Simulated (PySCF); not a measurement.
# BrOCl₃: singlet, from a B3LYP minimum start

The task is one start of a wider search on BrOCl₃: the singlet, built as B3LYP minimum. It is relaxed, tested by its Hessian and followed downhill if it is a saddle.

Computed with PySCF 2.14.0. Level: PBE, basis Br def2-SVP, O def2-SVP, Cl def2-SVP, no relativity, density fitting.

**1. The system as given**

5 atoms, charge 0, spin multiplicity 1.

Bond lengths: Br1–O2 1.617 Å, Br1–Cl3 2.319 Å, Br1–Cl4 2.404 Å, Br1–Cl5 2.404 Å. Angles: O2–Br1–Cl3 109.3°, O2–Br1–Cl4 96.9°, O2–Br1–Cl5 96.9°, Cl3–Br1–Cl4 93.3°, Cl3–Br1–Cl5 93.3°, Cl4–Br1–Cl5 161.7°.

```xyz
5
charge 0 multiplicity 1
Br    0.0000   -0.2777    0.1460
O     0.0000   -1.4701   -0.9466
Cl    0.0000    1.7670   -0.9487
Cl    2.3738   -0.2331    0.5257
Cl   -2.3738   -0.2331    0.5257
```

**2. First SCF at the start**

The steps below are one call of a driver around PySCF. For each, scf.py gives the equivalent set-up of the SCF; relaxations use the driver's own optimiser. After this first run the driver tries any further starts and a stability analysis.

Input file scf.py:

```python
from pyscf import gto, scf, dft
mol = gto.M(atom='''
Br     0.000000    -0.277664     0.145971
O      0.000000    -1.470133    -0.946617
Cl     0.000000     1.767022    -0.948750
Cl     2.373809    -0.233056     0.525705
Cl    -2.373809    -0.233056     0.525705''',
    basis={'Br': 'def2-SVP', 'O': 'def2-SVP', 'Cl': 'def2-SVP'},
    charge=0, spin=0)
mf = dft.RKS(mol, xc='PBE')
mf.grids.atom_grid = (50, 194)
aux = {'Br': 'def2-universal-JKFIT', 'O': 'def2-universal-JKFIT', 'Cl': 'def2-universal-JKFIT'}
mf = mf.density_fit(auxbasis=aux)
mf.conv_tol = 1e-08
mf.diis_space = 10
mf.max_cycle = 60
mf.init_guess = 'minao'
mf.verbose = 4
mf.kernel()
```

On the command line:

```
$ OMP_NUM_THREADS=2 python axn.py task.json out
```

The program printed, shortened:

```text
[... the frontier levels of the middle cycles are left out ...]
init E= -4027.39530146501
  HOMO = -0.306088194505392  LUMO = -0.182804203191736  gap/eV = 3.35473
cycle= 1 E= -4027.51321878828  delta_E= -0.118  |g|= 1.34  |ddm|= 2.91
  HOMO = -0.226644842628097  LUMO = -0.203260212246127  gap/eV = 0.63633
cycle= 2 E= -4022.89681951369  delta_E= 4.62  |g|= 4.05  |ddm|= 5.21
  HOMO = -0.227923508333551  LUMO = -0.223348643264174  gap/eV = 0.12449
cycle= 3 E= -4026.09183274093  delta_E= -3.2  |g|= 2.39  |ddm|= 4.31
cycle= 4 E= -4027.81903223478  delta_E= -1.73  |g|= 0.606  |ddm|= 3.47
cycle= 5 E= -4027.71469448085  delta_E= 0.104  |g|= 0.762  |ddm|= 2.35
cycle= 6 E= -4027.95952569137  delta_E= -0.245  |g|= 0.13  |ddm|= 1.71
cycle= 7 E= -4027.96488305133  delta_E= -0.00536  |g|= 0.0262  |ddm|= 0.21
cycle= 8 E= -4027.96506742644  delta_E= -0.000184  |g|= 0.01  |ddm|= 0.0393
cycle= 9 E= -4027.9650969944  delta_E= -2.96e-05  |g|= 0.00174  |ddm|= 0.0136
cycle= 10 E= -4027.96509796248  delta_E= -9.68e-07  |g|= 0.000371  |ddm|= 0.00304
cycle= 11 E= -4027.96509798662  delta_E= -2.41e-08  |g|= 0.000202  |ddm|= 0.000441
cycle= 12 E= -4027.96509799468  delta_E= -8.06e-09  |g|= 8.48e-05  |ddm|= 0.000321
  HOMO = -0.276886246291265  LUMO = -0.221993454351576  gap/eV = 1.49371
Extra cycle  E= -4027.9650979403  delta_E= 5.44e-08  |g|= 0.000438  |ddm|= 0.000703
converged SCF energy = -4027.9650979403
```

This step, with its further starts and checks, ran for 14 s (2 threads of AMD EPYC 7R43 (Zen 3), shared host).

The test of internal stability found no lower closed-shell solution.

**3. B3LYP minimum start, singlet: relaxation**

The program finds Cs symmetry in the start, which this walk keeps. The walk stops when the largest gradient is under 0.0003 Eh/bohr and the energy has settled too.

scf.py: that of step 2 with these lines changed.

```diff
@@ -3,5 +3,5 @@
-Br     0.000000    -0.277664     0.145971
-O      0.000000    -1.470133    -0.946617
-Cl     0.000000     1.767022    -0.948750
-Cl     2.373809    -0.233056     0.525705
-Cl    -2.373809    -0.233056     0.525705''',
+Br     0.000000    -0.277984     0.146128
+O      0.000000    -1.470453    -0.946460
+Cl     0.000000     1.766702    -0.948593
+Cl     2.373809    -0.233376     0.525862
+Cl    -2.373809    -0.233376     0.525862''',
@@ -17 +16,0 @@
-mf.init_guess = 'minao'
```

Steps of the walk:

```tsv
step	energy (Eh)	change (kJ/mol)	largest symmetric gradient (Eh/bohr)
0	-4027.965098	0.00	0.01011
1	-4027.965547	-1.18	0.00384
2	-4027.965745	-1.70	0.00284
3	-4027.965911	-2.14	0.00137
4	-4027.966015	-2.41	0.00124
5	-4027.966118	-2.68	0.00178
6	-4027.966177	-2.83	0.00122
7	-4027.966211	-2.92	0.00043
8	-4027.966217	-2.94	0.00026
9	-4027.966222	-2.95	0.00026
10	-4027.966227	-2.96	0.00012
11	-4027.966245	-3.01	0.00050
12	-4027.966375	-3.35	0.00354
13	-4027.966406	-3.43	0.00416
14	-4027.966719	-4.26	0.00191
15	-4027.966858	-4.62	0.00080
16	-4027.966868	-4.65	0.00042
17	-4027.966868	-4.65	0.00009
```

The walk took 68 s.

Positions (Å) and forces (eV/Å) along the way:

```
step 0
Br   0.000  -0.278   0.146   0.000   0.302   0.367
O    0.000  -1.470  -0.946   0.000  -0.515  -0.435
Cl   0.000   1.767  -0.949   0.000   0.220  -0.080
Cl   2.374  -0.233   0.526   0.017  -0.004   0.074
Cl  -2.374  -0.233   0.526  -0.017  -0.004   0.074
step 1
Br   0.000  -0.276   0.133   0.000  -0.199  -0.093
O    0.000  -1.488  -0.966   0.000   0.056   0.055
Cl   0.000   1.783  -0.960   0.000   0.163  -0.071
Cl   2.367  -0.234   0.548   0.031  -0.010   0.054
Cl  -2.367  -0.234   0.548  -0.032  -0.010   0.054
step 9
Br   0.000  -0.207   0.010   0.000  -0.013   0.000
O    0.000  -1.396  -1.109   0.000   0.001   0.005
Cl   0.000   1.850  -1.191   0.000   0.014  -0.003
Cl   2.284  -0.348   0.796  -0.007  -0.001  -0.001
Cl  -2.284  -0.348   0.796   0.007  -0.001  -0.001
step 17
Br   0.000  -0.076  -0.133   0.000   0.001   0.004
O    0.000  -1.254  -1.262   0.000  -0.008   0.003
Cl   0.000   1.924  -1.492   0.000  -0.006  -0.003
Cl   2.035  -0.521   1.095  -0.003   0.007  -0.002
Cl  -2.035  -0.521   1.095   0.003   0.007  -0.002
```

End point (C3v, 17 steps, 4.6 kJ/mol gained): Br–Cl 2.418 Å (×3), Br–O 1.632 Å; Cl–Br–Cl 114.6°, Cl–Br–Cl 116.0° (×2), Cl–Br–O 102.1°, Cl–Br–O 102.6° (×2).

**4. Is it a minimum? Harmonic modes**

On the finer grid the gradient is checked again; gradients at displacements of ±0.02 bohr then give force constants and infrared intensities.

scf.py: that of step 3 with these lines changed.

```diff
@@ -3,5 +3,5 @@
-Br     0.000000    -0.277984     0.146128
-O      0.000000    -1.470453    -0.946460
-Cl     0.000000     1.766702    -0.948593
-Cl     2.373809    -0.233376     0.525862
-Cl    -2.373809    -0.233376     0.525862''',
+Br    -0.000000    -0.096454    -0.091755
+O     -0.000000    -1.278951    -1.216652
+Cl    -0.000000     1.898042    -1.456278
+Cl     2.046703    -0.545309     1.112186
+Cl    -2.046703    -0.545309     1.112186''',
@@ -11 +11 @@
-mf.grids.atom_grid = (50, 194)
+mf.grids.atom_grid = (75, 302)
@@ -14 +14 @@
-mf.conv_tol = 1e-08
+mf.conv_tol = 1e-10
```

This SCF starts from the last density.

Log of the central SCF (cycles and frontier levels):

```text
init E= -4027.96679293399
  HOMO = -0.284159563121106  LUMO = -0.209257411810063  gap/eV = 2.03819
cycle= 1 E= -4027.96679293339  delta_E= 5.98e-10  |g|= 4.48e-05  |ddm|= 6.78e-05
  HOMO = -0.284161461639146  LUMO = -0.209251583278923  gap/eV = 2.03840
cycle= 2 E= -4027.96679291752  delta_E= 1.59e-08  |g|= 0.000244  |ddm|= 0.00031
  HOMO = -0.284159611565173  LUMO = -0.209255102621055  gap/eV = 2.03826
cycle= 3 E= -4027.96679293359  delta_E= -1.61e-08  |g|= 4.29e-05  |ddm|= 0.000255
  HOMO = -0.284159786720351  LUMO = -0.209256127104668  gap/eV = 2.03823
cycle= 4 E= -4027.96679293402  delta_E= -4.27e-10  |g|= 2.32e-06  |ddm|= 4.11e-05
  HOMO = -0.284159787486683  LUMO = -0.209256122820906  gap/eV = 2.03823
cycle= 5 E= -4027.96679293404  delta_E= -1.55e-11  |g|= 1.14e-07  |ddm|= 4.36e-06
  HOMO = -0.284159798398576  LUMO = -0.209256138045966  gap/eV = 2.03823
Extra cycle  E= -4027.96679293402  delta_E= 1.27e-11  |g|= 3.29e-07  |ddm|= 6.85e-07
converged SCF energy = -4027.96679293402
```

The whole step took 70 s.

Geometry: C3v; Br–Cl 2.417 Å (×3), Br–O 1.632 Å; Cl–Br–Cl 115.8° (×3), Cl–Br–O 102.1° (×3).

Harmonic modes (main isotopes):

```json
{"symmetry": "e", "ω (cm⁻¹)": "36", "IR (km/mol)": "0.0", "type": "bend"}
{"symmetry": "a1", "ω (cm⁻¹)": "97", "IR (km/mol)": "4.5", "type": "bend"}
{"symmetry": "e", "ω (cm⁻¹)": "203", "IR (km/mol)": "0.6", "type": "bend"}
{"symmetry": "a1", "ω (cm⁻¹)": "252", "IR (km/mol)": "1.6", "type": "stretch"}
{"symmetry": "e", "ω (cm⁻¹)": "294", "IR (km/mol)": "186", "type": "mixed"}
{"symmetry": "a1", "ω (cm⁻¹)": "895", "IR (km/mol)": "31.3", "type": "stretch"}
```

All wavenumbers are real: a minimum.

Properties at this point:

```yaml
Dipole_moment: 0.55 D
Highest_occupied_level: -7.73 eV
Lowest_empty_level: -5.69 eV
Rotational_constants: 0.047, 0.047, 0.02877 cm⁻¹
Zero-point_energy: 13.8 kJ/mol
Principal_polarisabilities: 46.0, 97.3, 97.3 bohr³
Atomisation_energy_without_zero-point_energy: 666 kJ/mol
Principal_traceless_quadrupole_moments_about_the_centre_of_mass: -0.44, -0.44, 0.89 D Å
Entropy_at_298.15_K_and_1_bar: 387.7 J/(mol K)
Heat_capacity_Cp_at_298.15_K: 97.0 J/(mol K)
Enthalpy_at_298.15_K_above_0_K: 22.98 kJ/mol
Rotational_symmetry_number: 3
```

Charges (e) and bond orders:

| atom | Mulliken | Löwdin | polar tensor | Mayer order to Br1 |
| --- | --- | --- | --- | --- |
| Br1 | 0.84 | 0.86 | 1.62 | – |
| O2 | -0.30 | -0.33 | -0.33 | 1.50 |
| Cl3,4,5 | -0.18 | -0.18 | -0.43 | 0.64 |

Outer orbital energies (eV). occupied: -9.25, -8.35, -8.30, -8.30, -7.98, -7.94, -7.94, -7.73; empty: -5.69, -5.69, -3.53, 7.17.

Mulliken populations on Br1: s 7.95, p 15.86, d 10.35.

**5. Stability of the closed shell**

At the lowest minimum the closed shell is tested against spin polarisation, on the (50, 194) grid. It is stable.

**6. Outcome**

| quantity | value |
| --- | --- |
| minimum | singlet, C3v |
| geometry | Br–Cl 2.417 Å (×3), Br–O 1.632 Å; Cl–Br–Cl 115.8° (×3), Cl–Br–O 102.1° (×3) |
| wavenumbers (cm⁻¹) | 36 (e), 97 (a1), 203 (e), 252 (a1), 294 (e), 895 (a1) |
| dipole moment | 0.55 D |
| highest occupied, lowest empty level | -7.73, -5.69 eV |
| polar-tensor charge of Br1 | +1.62 e |
| zero-point energy | 13.8 kJ/mol |
| entropy at 298.15 K | 387.7 J/(mol K) |
| atomisation energy (no zero-point energy) | 666 kJ/mol |

**Reading.** From Cs at the start the molecule goes to a C3v minimum. In the infrared the band at 294 cm⁻¹ (e, mixed) leads. Only this shape and spin were tried, so other structures or states may lie lower.

The search up to here ran for 2.6 min (2 threads of AMD EPYC 7R43 (Zen 3), shared host).
